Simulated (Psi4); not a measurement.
# UHSE06/aug-cc-pVDZ run of GeSiH5 (SMILES [SiH2][GeH3])

What is the vertical doublet–quartet gap of GeSiH5 at UHSE06/aug-cc-pVDZ? 

Program for the calculation: Psi4 1.11.

5 further runs of the same task are left out: 4 that didn't finish, 1 set aside as unsound or not needed.

## (1) Starting point

The species is GeSiH5 (7 atoms), meant as a doublet with charge 0. As SMILES, `[SiH2][GeH3]`. The coordinates come from a PBE0-D4/def2-TZVP relaxation.

Bond lengths: Si1–Ge2 2.370 Å, Si1–H3 1.489 Å, Si1–H4 1.489 Å, Ge2–H5 1.537 Å, Ge2–H6 1.541 Å, Ge2–H7 1.537 Å. Angles: Si1–Ge2–H5 109.6°, Si1–Ge2–H6 112.0°, Si1–Ge2–H7 109.7°, Ge2–Si1–H3 113.4°, Ge2–Si1–H4 113.3°, H5–Ge2–H6 108.4°, H5–Ge2–H7 108.7°, H6–Ge2–H7 108.4°, H3–Si1–H4 109.6°.

## (2) Energy and forces at UHSE06/aug-cc-pVDZ

run_ase.py reads:

```python
import numpy as np
from ase.calculators.psi4 import Psi4
from ase import Atoms

mol = Atoms(['Si', 'Ge', 'H', 'H', 'H', 'H', 'H'], positions=[
    [-0.094700, -1.423600, -0.163400],
    [0.288700, 0.914700, -0.097700],
    [0.173200, -2.103400, 1.133900],
    [-1.456400, -1.784700, -0.645400],
    [0.037100, 1.517100, -1.489000],
    [-0.633800, 1.622900, 0.913200],
    [1.746900, 1.189100, 0.302700],
])
calc = Psi4(atoms=mol, method='hse06', basis='aug-cc-pVDZ', memory='1600MB', num_threads=1, charge=0, multiplicity=2, label='calc', reference='uks')
calc.psi4.set_options({'puream': True, 'e_convergence': 1e-09, 'd_convergence': 1e-08, 'scf_type': 'pk', 'dft_radial_points': 99, 'dft_spherical_points': 590, 'maxiter': 100})
mol.calc = calc

forces = mol.get_forces()
print(f'energy: {mol.get_potential_energy():.6f} eV')
print('forces / eV A^-1')
print(np.round(forces, 5))
```

Command:

```sh
$ python run_ase.py
```

calc.dat:

```text
[...]
  Running in c1 symmetry.
[...]
  Nuclear repulsion =  161.873842239471173
[...]
  Multiplicity = 2
[...]
  Nalpha       = 26
  Nbeta        = 25
[...]
    Number of basis functions: 108
[...]
   @UKS iter   1: -2368.11741790307360   -2.72717e+00   1.21279e-02 ADIIS/DIIS
[...]
   @UKS iter  12: -2369.03082491672785    2.72848e-12   4.16497e-09 DIIS
[...]
   @S^2 Observed:                7.538297345E-01
[...]
    Orbital Energies [Eh]
    ---------------------
    Alpha Occupied:
       1A   -399.134659     2A    -66.268905     3A    -49.945256
       4A    -44.419725     5A    -44.419394     6A    -44.419378
       7A     -6.292930     8A     -5.332159     9A     -4.444292
      10A     -4.443613    11A     -4.443550    12A     -3.669977
      13A     -3.663863    14A     -3.663705    15A     -1.234193
      16A     -1.233996    17A     -1.233297    18A     -1.231464
      19A     -1.231394    20A     -0.580792    21A     -0.507189
      22A     -0.362930    23A     -0.346932    24A     -0.334556
      25A     -0.303624    26A     -0.215559
    Alpha Virtual:
[...]
  @UKS Final Energy: -2369.03082491672785
   => Energetics <=
    Nuclear Repulsion Energy =            161.8738422394711733
    One-Electron Energy =               -3620.7634761000867911
    Two-Electron Energy =                1167.1318035491015053
    DFT Exchange-Correlation Energy =     -77.2729946052137393
    Empirical Dispersion Energy =           0.0000000000000000
    VV10 Nonlocal Energy =                  0.0000000000000000
    Total Energy =                      -2369.0308249167278518
[...]
 Multipole Moments:
 ------------------------------------------------------------------------------------
     Multipole            Electronic (a.u.)      Nuclear  (a.u.)        Total (a.u.)
 ------------------------------------------------------------------------------------
 L = 1.  Multiply by 2.5417464519 to convert [e a0] to [Debye]
 Dipole X            :          2.0205699           -2.0235143           -0.0029444
 Dipole Y            :          6.9767418           -6.9605561            0.0161857
 Dipole Z            :         -0.6027525            0.6092153            0.0064628
 Magnitude           :                                                    0.0176752
[...]
  -Total Gradient:
     Atom            X                  Y                   Z
    ------   -----------------  -----------------  -----------------
       1       -0.002383181370    -0.000926851324     0.002038626957
       2       -0.000229258954    -0.000756506948     0.000069803662
       3       -0.000868728932     0.001909071853    -0.003479210794
       4        0.003657224850     0.001023470499     0.001422084883
       5        0.000179092822    -0.000485479388     0.001100345750
       6        0.000786894502    -0.000553276791    -0.000834882476
       7       -0.001143874466    -0.000213164937    -0.000315931950
[...]
```

Standard output:

```text
energy: -64464.612280 eV
forces / eV A^-1
[[ 0.12255  0.04766 -0.10483]
 [ 0.01179  0.0389  -0.00359]
 [ 0.04467 -0.09817  0.17891]
 [-0.18806 -0.05263 -0.07313]
 [-0.00921  0.02496 -0.05658]
 [-0.04046  0.02845  0.04293]
 [ 0.05882  0.01096  0.01625]]
```

It took 2.9 min on 1 thread of Intel Xeon 6975P-C (Granite Rapids), shared host; peak memory 0.99 GiB.

## (3) The quartet: the energy at UHSE06/aug-cc-pVDZ

geh5si.json reads:

```json
{
 "schema_name": "qcschema_input",
 "schema_version": 1,
 "molecule": {
  "schema_name": "qcschema_molecule",
  "schema_version": 2,
  "symbols": ["Si", "Ge", "H", "H", "H", "H", "H"],
  "geometry": [-0.17895706, -2.69021411, -0.30878125, 0.54556393, 1.72853249, -0.18462624, 0.32730056, -3.97484993, 2.14276045, -2.75219713, -3.37259421, -1.21962924, 0.07010884, 2.8669035, -2.8138022, -1.19770842, 3.06683653, 1.7256979, 3.30116257, 2.24707333, 0.5720201],
  "molecular_charge": 0,
  "molecular_multiplicity": 4,
  "fix_symmetry": "c1",
  "fix_com": true,
  "fix_orientation": true
 },
 "driver": "energy",
 "model": {
  "method": "hse06",
  "basis": "aug-cc-pVDZ"
 },
 "keywords": {
  "reference": "uks",
  "puream": true,
  "e_convergence": 1e-09,
  "d_convergence": 1e-08,
  "scf_type": "pk",
  "dft_radial_points": 99,
  "dft_spherical_points": 590,
  "maxiter": 100,
  "scf_properties": ["MAYER_INDICES", "DIPOLE", "LOWDIN_CHARGES"]
 }
}
```

Command:

```sh
$ psi4 --qcschema geh5si.json -n 1 --memory 1600MB
```

stdout:

```text
[...]
  Running in c1 symmetry.
[...]
  Nuclear repulsion =  161.873842260582620
[...]
  Multiplicity = 4
[...]
  Nalpha       = 27
  Nbeta        = 24
[...]
    Number of basis functions: 108
[...]
   @UKS iter   1: -2367.70086830281934   -2.31062e+00   1.24862e-02 DIIS/ADIIS
[...]
   @UKS iter  24: -2368.79186720692724   -2.72848e-12   2.05566e-10 DIIS
[...]
   @S^2 Observed:                3.754763617E+00
[...]
    Orbital Energies [Eh]
    ---------------------
    Alpha Occupied:
       1A   -399.166630     2A    -66.310394     3A    -49.978674
       4A    -44.454694     5A    -44.451729     6A    -44.451563
       7A     -6.329015     8A     -5.375949     9A     -4.485833
      10A     -4.476481    11A     -4.476010    12A     -3.713438
      13A     -3.710417    14A     -3.704715    15A     -1.274857
      16A     -1.271921    17A     -1.271324    18A     -1.264329
      19A     -1.263925    20A     -0.640046    21A     -0.551124
      22A     -0.403970    23A     -0.382757    24A     -0.371670
      25A     -0.371369    26A     -0.256127    27A     -0.076729
    Alpha Virtual:
[...]
  @UKS Final Energy: -2368.79186720692724
   => Energetics <=
    Nuclear Repulsion Energy =            161.8738422605826202
    One-Electron Energy =               -3618.7659014798455246
    Two-Electron Energy =                1165.3303636726366221
    DFT Exchange-Correlation Energy =     -77.2301716603004849
    Empirical Dispersion Energy =           0.0000000000000000
    VV10 Nonlocal Energy =                  0.0000000000000000
    Total Energy =                      -2368.7918672069272361
[...]
 Multipole Moments:
 ------------------------------------------------------------------------------------
     Multipole            Electronic (a.u.)      Nuclear  (a.u.)        Total (a.u.)
 ------------------------------------------------------------------------------------
 L = 1.  Multiply by 2.5417464519 to convert [e a0] to [Debye]
 Dipole X            :        -14.7482967           14.7013133           -0.0469833
 Dipole Y            :        -18.7479708           18.4834114           -0.2645594
 Dipole Z            :          9.8227272           -9.8239302           -0.0012030
 Magnitude           :                                                    0.2687016
[...]
```

The result, in JSON:

```text
{
 "driver": "energy",
 "model": {
  "method": "hse06",
  "basis": "aug-cc-pVDZ"
 },
 "success": true,
 "return_result": -2368.7918672069272,
 "properties": {
  "calcinfo_nbasis": 108,
  "calcinfo_nmo": 108,
  "calcinfo_nalpha": 27,
  "calcinfo_nbeta": 24,
  "calcinfo_natom": 7,
  "nuclear_repulsion_energy": 161.87384226058262,
  "return_energy": -2368.7918672069272,
  "scf_one_electron_energy": -3618.7659014798455,
  "scf_two_electron_energy": 1165.3303636726366,
  "scf_xc_energy": -77.23017166030048,
  "scf_dipole_moment": [-0.046983343333865335, -0.2645594274566285, -0.0012029630347907272],
  "scf_total_energy": -2368.7918672069272,
  "scf_iterations": 24
 }
}
```

Run time: 2.3 min. Hardware: 1 thread of Intel Xeon 6975P-C (Granite Rapids), shared host; peak memory 0.95 GiB.

## (4) Summary of results

Level: UHSE06/aug-cc-pVDZ.

| quantity | value |
| --- | --- |
| doublet: total energy | -2369.03082 Eh |
| doublet: dipole moment | 0.04 D |
| doublet: HOMO energy (highest over α and β) | -5.87 eV |
| doublet: LUMO energy (lowest over α and β) | -3.10 eV |
| doublet: ⟨S²⟩ | 0.754 |
| doublet: largest force on an atom | 0.209 eV/Å |
| quartet: total energy | -2368.79187 Eh |
| quartet: dipole moment | 0.68 D |
| quartet: HOMO energy (highest over α and β) | -2.09 eV |
| quartet: ⟨S²⟩ | 3.755 |
| vertical energy of the quartet above the doublet | 6.502 eV |

In words: At this shape the quartet lies 6.50 eV (150 kcal/mol) above the doublet.
